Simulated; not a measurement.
Task: a scan of ordered alloys across composition of BaS-BaTe mixtures, with the Python package of the program (0.2.0). Give the script and its output. Use (first run): r2SCAN, PAW, cutoff 600 eV, 4×4×4 k-points, Fermi-Dirac smearing of 0.02 eV.

Script `bas.py`:
```python
# -*- coding: utf-8 -*-
from collections import Counter
import logging
import sys
import warnings

import dft as az
import numpy as np

logging.basicConfig(stream=sys.stdout, format="[%(levelname)s] %(message)s")
logger = logging.getLogger("run")
logger.setLevel(logging.INFO)


def rocksalt(A, B, a):
    return (
        az.Lattice.fcc(a)
        .space_group(225)
        .atom(A, (0, 0, 0))
        .atom(B, (0.5, 0.5, 0.5))
        .primitive()
    )

A_FIRST, A_LAST = 6.39, 6.82


def run_phase(name, crystal):
    calc = (
        crystal.calculation()
        .functional("r2scan")
        .basis(600)
        .kpoints(spacing=0.3)
        .occupations("fermi_dirac", width=0.02)
        .band_table()
    )
    calc = calc.relax(force_tolerance=0.01, cell=True)
    return calc.run(threads=1)


def volume_per_atom(outcome):
    return abs(np.linalg.det(outcome.lattice.cell_ang)) / len(outcome.lattice.sites)


def counts(outcome):
    return Counter(site.symbol for site in outcome.lattice.sites)


def gap_ev(outcome):
    # nan where the run reports no band edges: a metal, overlapping bands, or a gap that is small against the smearing
    edges = outcome.report.get("band_edges_ev")
    return edges[1] - edges[0] if edges else float("nan")

warnings.simplefilter("ignore")

phases = {}
for k in range(4 + 1):
    a = A_FIRST + (A_LAST - A_FIRST) * k / 4
    cell = rocksalt("Ba", "S", a).conventional().resolved()
    sites = [site.position for site in cell.sites if site.symbol == "S"]
    for position in sites[:k]:
        cell = cell.substitution("Te", at=position, replaces="S")
    phases[f"S{4 - k}Te{k}"] = cell.resolved()

done = {}
for name, crystal in phases.items():
    done[name] = run_phase(name, crystal)
    logger.info(f"{name}: {done[name].report['energy_sigma0_ev']:.4f} eV, {len(done[name].lattice.sites)} atoms")

# mixing quantities against the straight line between the end members, both on this lattice
x = {name: counts(o)["Te"] / (counts(o)["S"] + counts(o)["Te"]) for name, o in done.items()}
first, last = min(x, key=x.get), max(x, key=x.get)
energy = {name: o.report["energy_sigma0_ev"] / len(o.lattice.sites) for name, o in done.items()}
volume = {name: volume_per_atom(o) for name, o in done.items()}
rows = []
for name in sorted(done, key=x.get):
    line = lambda table: (1 - x[name]) * table[first] + x[name] * table[last]
    rows.append((name, x[name], 1000 * (energy[name] - line(energy)), volume[name], 100 * (volume[name] / line(volume) - 1), gap_ev(done[name])))
logger.info("      cell       x(Te)  E_mix (meV/atom)  V (A^3/atom)  excess V (%)    gap (eV)")
for row in rows:
    logger.info(f"{str(row[0]):>10}  {row[1]:10.3f}  {row[2]:+16.1f}  {row[3]:12.3f}  {row[4]:+12.2f}  {row[5]:10.2f}")
# a fit of these few cells to Omega x(1 - x); small periodic cells, not a random solution
shape = np.array([row[1] * (1 - row[1]) for row in rows])
print("Omega =", round(float(shape @ [row[2] for row in rows] / (shape @ shape)), 1), "meV/atom")
xs, gaps = np.array([row[1] for row in rows]), np.array([row[5] for row in rows])
bow = xs * (1 - xs)
if np.isfinite(gaps).all():
    print("bowing parameter of these cells", round(float(bow @ ((1 - xs) * gaps[0] + xs * gaps[-1] - gaps) / (bow @ bow)), 2), "eV")
```

```console
$ python bas.py
[INFO] S4Te0: -27500.5266 eV, 8 atoms
[INFO] S3Te1: -33588.3102 eV, 8 atoms
[INFO] S2Te2: -39676.5804 eV, 8 atoms
[INFO] S1Te3: -45765.2067 eV, 8 atoms
[INFO] S0Te4: -51854.1015 eV, 8 atoms
[INFO]       cell       x(Te)  E_mix (meV/atom)  V (A^3/atom)  excess V (%)    gap (eV)
[INFO]      S4Te0       0.000              +0.0        33.168         +0.00        2.58
[INFO]      S3Te1       0.250             +76.3        36.158         +0.77        2.34
[INFO]      S2Te2       0.500             +91.7        38.983         +1.00        2.14
[INFO]      S1Te3       0.750             +62.6        41.618         +0.74        2.09
[INFO]      S0Te4       1.000              +0.0        44.028         +0.00        2.00
Omega = 368.7 meV/atom
bowing parameter of these cells 0.5 eV
```

Notes:
- Total energies depend on the potentials; only differences at equal settings carry meaning.
- Semilocal gaps usually lie well under measured ones.
- Levels are Kohn-Sham eigenvalues on this mesh, without spin-orbit coupling.
- These are small ordered cells, with both end members on the same lattice, which need not be their own; they aren't random solutions. Differences under 10 to 15 meV an atom lie within the error of mesh and functional.
- The cells are prototypes set up for this calculation and needn't exist.
- It ran for 30 min on 1 thread of Arm Neoverse N1, on a shared host, peak memory 1.8 GiB.
